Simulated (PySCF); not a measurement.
# [RaF3]−: forces at shaken geometries

Aim: move all atoms of relaxed [RaF3]− at random and read energies and forces. It is a constructed species; whether it can be made isn't addressed.

The runs use PySCF 2.14.0; TPSS, Ra CRENBL with ECP78, F def2-SVP; scalar-relativistic core potentials, no spin–orbit coupling.

3 further runs of the same task are left out: 2 for a known fault of the program, 1 set aside as unsound or not needed.

## Step 1: Starting geometry

4 atoms, charge -1, spin multiplicity 1.

Bond lengths: Ra1–F2 2.419 Å, Ra1–F3 2.419 Å, Ra1–F4 2.419 Å. Angles: F2–Ra1–F3 114.7°, F2–Ra1–F4 114.7°, F3–Ra1–F4 114.7°.

Coordinates:

```xyz
4

Ra    0.00000    0.00000   -0.25086
F     2.35205    0.00002    0.31261
F    -1.17604    2.03693    0.31261
F    -1.17601   -2.03694    0.31261
```

Formal oxidation states: Ra +2. An earlier session relaxed this geometry at TPSS, Ra CRENBL with ECP78, F def2-SVP (singlet, point group C3v).

Its energy there is -323.609857 Eh.

## Step 2: Atoms moved at random, σ = 0.03 Å

run.py (the lines that set the calculation)

```python
mol = gto.M(atom='''
Ra     0.02212    -0.04102    -0.25809
F      2.34725     0.02120     0.34673
F     -1.18251     2.05231     0.30607
F     -1.18687    -2.03249     0.29225''',
    basis={'Ra': 'CRENBL', 'F': 'def2-SVP'},
    ecp={'Ra': 'CRENBL'},
    charge=-1, spin=0)
mf = dft.RKS(mol, xc='TPSS')
mf.grids.atom_grid = (50, 194)
mf = mf.density_fit()  # fitting sets: Ra AutoAux, F def2-universal-JKFIT
mf.conv_tol = 1e-08; mf.max_cycle = 55
mf.kernel(dm0)  # dm0: the density of the relaxed state
```

On the command line:

```
$ OMP_NUM_THREADS=2 python run.py
```

The log of the run:

```text
init E= -323.607947384241
  HOMO = -0.0424213655473311  LUMO = 0.0758440575753738  gap/eV = 3.21817
cycle= 1 E= -323.609013505445  delta_E= -0.00107  |g|= 0.0207  |ddm|= 0.185
  HOMO = -0.0347374161606133  LUMO = 0.0763398358891223  gap/eV = 3.02257
cycle= 2 E= -323.608546614187  delta_E= 0.000467  |g|= 0.0532  |ddm|= 0.124
  HOMO = -0.0398975899154229  LUMO = 0.0763473527375176  gap/eV = 3.16319
cycle= 3 E= -323.609125557703  delta_E= -0.000579  |g|= 0.00429  |ddm|= 0.0794
  HOMO = -0.0400336134279244  LUMO = 0.0763353424362982  gap/eV = 3.16656
cycle= 4 E= -323.609130371478  delta_E= -4.81e-06  |g|= 0.00122  |ddm|= 0.00826
  HOMO = -0.0401806950784337  LUMO = 0.0763354699716601  gap/eV = 3.17057
cycle= 5 E= -323.609130587629  delta_E= -2.16e-07  |g|= 0.000684  |ddm|= 0.00424
  HOMO = -0.0401506196417987  LUMO = 0.076333888557226  gap/eV = 3.16970
cycle= 6 E= -323.609130673172  delta_E= -8.55e-08  |g|= 5.86e-05  |ddm|= 0.00174
  HOMO = -0.0401584614332323  LUMO = 0.0763334142228196  gap/eV = 3.16991
cycle= 7 E= -323.609130673772  delta_E= -6e-10  |g|= 2.96e-05  |ddm|= 0.000122
  HOMO = -0.0401584790897164  LUMO = 0.0763335249469819  gap/eV = 3.16991
Extra cycle  E= -323.609130672892  delta_E= 8.79e-10  |g|= 7.45e-05  |ddm|= 0.000171
converged SCF energy = -323.609130672892
```

It took 2.1 s on 2 threads of Intel Xeon Platinum 8375C at 2.90GHz (Ice Lake), shared host.

It gives: E = -323.609131 Eh (+0.020 eV from the relaxed state), HOMO -1.09 eV, LUMO 2.08 eV, Mulliken charge on Ra1 +0.73 e, largest force component 0.647 eV/Å. 

```csv
atom,Fx,Fy,Fz (eV/Å)
Ra1,-0.269,0.647,0.025
F2,0.110,-0.040,0.057
F3,0.226,-0.413,-0.121
F4,-0.067,-0.194,0.039
```

## Step 3: Atoms moved at random, σ = 0.03 Å

run.py (the lines that set the calculation)

```python
mol = gto.M(atom='''
Ra     0.04162    -0.00712    -0.21975
F      2.32081     0.02325     0.32319
F     -1.17222     1.99991     0.26749
F     -1.19021    -2.01603     0.31603''',
    basis={'Ra': 'CRENBL', 'F': 'def2-SVP'},
    ecp={'Ra': 'CRENBL'},
    charge=-1, spin=0)
mf = dft.RKS(mol, xc='TPSS')
mf.grids.atom_grid = (50, 194)
mf = mf.density_fit()  # fitting sets: Ra AutoAux, F def2-universal-JKFIT
mf.conv_tol = 1e-08; mf.max_cycle = 55
mf.kernel(dm0)  # dm0: the density of the relaxed state
```

On the command line:

```
$ OMP_NUM_THREADS=2 python run.py
```

The log of the run:

```text
init E= -323.618671783751
  HOMO = -0.0390922103561682  LUMO = 0.0799746873536655  gap/eV = 3.23998
cycle= 1 E= -323.608372583605  delta_E= 0.0103  |g|= 0.0183  |ddm|= 0.465
  HOMO = -0.0393242719148714  LUMO = 0.0796084661754186  gap/eV = 3.23632
cycle= 2 E= -323.608158374843  delta_E= 0.000214  |g|= 0.0383  |ddm|= 0.104
  HOMO = -0.0398646120567938  LUMO = 0.0795851289396019  gap/eV = 3.25039
cycle= 3 E= -323.608456452406  delta_E= -0.000298  |g|= 0.00526  |ddm|= 0.0591
  HOMO = -0.0398456463035532  LUMO = 0.0795699421365832  gap/eV = 3.24946
cycle= 4 E= -323.608461356707  delta_E= -4.9e-06  |g|= 0.00163  |ddm|= 0.00979
  HOMO = -0.0399873789772411  LUMO = 0.0795698362097177  gap/eV = 3.25332
cycle= 5 E= -323.608461717954  delta_E= -3.61e-07  |g|= 0.000809  |ddm|= 0.00497
  HOMO = -0.0399166897485842  LUMO = 0.0795704463827853  gap/eV = 3.25141
cycle= 6 E= -323.608461841801  delta_E= -1.24e-07  |g|= 5.74e-05  |ddm|= 0.00206
  HOMO = -0.0399110447550016  LUMO = 0.0795738222886087  gap/eV = 3.25135
cycle= 7 E= -323.608461842332  delta_E= -5.31e-10  |g|= 3.92e-05  |ddm|= 0.00016
  HOMO = -0.0399135477518164  LUMO = 0.0795732083423353  gap/eV = 3.25140
Extra cycle  E= -323.60846184088  delta_E= 1.45e-09  |g|= 9.62e-05  |ddm|= 0.000211
converged SCF energy = -323.60846184088
```

It took 2.1 s on 2 threads of Intel Xeon Platinum 8375C at 2.90GHz (Ice Lake), shared host.

Read off: E = -323.608462 Eh (+0.038 eV from the relaxed state), HOMO -1.09 eV, LUMO 2.17 eV, Mulliken charge on Ra1 +0.73 e, largest force component 0.792 eV/Å. 

```csv
atom,Fx,Fy,Fz (eV/Å)
Ra1,-0.700,-0.135,-0.316
F2,0.792,0.010,0.235
F3,-0.091,0.222,0.056
F4,-0.001,-0.097,0.025
```

## Step 4: Atoms moved at random, σ = 0.06 Å

run.py (the lines that set the calculation)

```python
mol = gto.M(atom='''
Ra    -0.01346     0.00071    -0.20636
F      2.37026    -0.00245     0.27056
F     -1.18571     2.03041     0.40325
F     -1.17109    -2.02866     0.21951''',
    basis={'Ra': 'CRENBL', 'F': 'def2-SVP'},
    ecp={'Ra': 'CRENBL'},
    charge=-1, spin=0)
mf = dft.RKS(mol, xc='TPSS')
mf.grids.atom_grid = (50, 194)
mf = mf.density_fit()  # fitting sets: Ra AutoAux, F def2-universal-JKFIT
mf.conv_tol = 1e-08; mf.max_cycle = 55
mf.kernel(dm0)  # dm0: the density of the relaxed state
```

On the command line:

```
$ OMP_NUM_THREADS=2 python run.py
```

The log of the run:

```text
init E= -323.611500142722
  HOMO = -0.0427428477140216  LUMO = 0.0788065142472867  gap/eV = 3.30753
cycle= 1 E= -323.609204258936  delta_E= 0.0023  |g|= 0.0224  |ddm|=  0.3
  HOMO = -0.0381591709026953  LUMO = 0.0783808816689735  gap/eV = 3.17122
cycle= 2 E= -323.609003417235  delta_E= 0.000201  |g|= 0.0387  |ddm|= 0.112
  HOMO = -0.0415915118384546  LUMO = 0.0786097097575116  gap/eV = 3.27084
cycle= 3 E= -323.609305283215  delta_E= -0.000302  |g|= 0.0109  |ddm|= 0.0804
  HOMO = -0.0412025827261191  LUMO = 0.0787176910335319  gap/eV = 3.26320
cycle= 4 E= -323.609326558939  delta_E= -2.13e-05  |g|= 0.00105  |ddm|= 0.0149
  HOMO = -0.0412157714764081  LUMO = 0.0786923639136567  gap/eV = 3.26287
cycle= 5 E= -323.609326798469  delta_E= -2.4e-07  |g|= 0.000269  |ddm|= 0.00169
  HOMO = -0.041230721319578  LUMO = 0.0786940141862154  gap/eV = 3.26332
cycle= 6 E= -323.60932681113  delta_E= -1.27e-08  |g|= 7.7e-05  |ddm|= 0.000723
  HOMO = -0.0412305997442115  LUMO = 0.0786956074595437  gap/eV = 3.26336
cycle= 7 E= -323.609326812243  delta_E= -1.11e-09  |g|= 1.64e-05  |ddm|= 0.000121
  HOMO = -0.0412294258458625  LUMO = 0.0786947678623591  gap/eV = 3.26330
Extra cycle  E= -323.609326812086  delta_E= 1.57e-10  |g|= 3.3e-05  |ddm|= 0.000101
converged SCF energy = -323.609326812086
```

It took 2.1 s on 2 threads of Intel Xeon Platinum 8375C at 2.90GHz (Ice Lake), shared host.

Result: E = -323.609327 Eh (+0.014 eV from the relaxed state), HOMO -1.12 eV, LUMO 2.14 eV, Mulliken charge on Ra1 +0.73 e, largest force component 0.349 eV/Å. 

```csv
atom,Fx,Fy,Fz (eV/Å)
Ra1,0.300,0.349,-0.077
F2,-0.060,-0.019,-0.012
F3,-0.026,0.004,-0.003
F4,-0.214,-0.334,0.092
```

## Step 5: Results

| σ (Å) | energy rise (eV) | harmonic estimate −½ F·u (eV) | largest force component (eV/Å) |
| --- | --- | --- | --- |
| 0.03 | 0.020 | 0.020 | 0.65 |
| 0.03 | 0.038 | 0.037 | 0.79 |
| 0.06 | 0.014 | 0.010 | 0.35 |

Every displacement raises the energy. For a harmonic well the rise equals −½ F·u; the two differ by at most 30 % here (a move with σ = 0.06 Å), from anharmonicity, the grid and the small forces left at the relaxed point. The bases are small and lack diffuse functions. Spin–orbit coupling is left out.
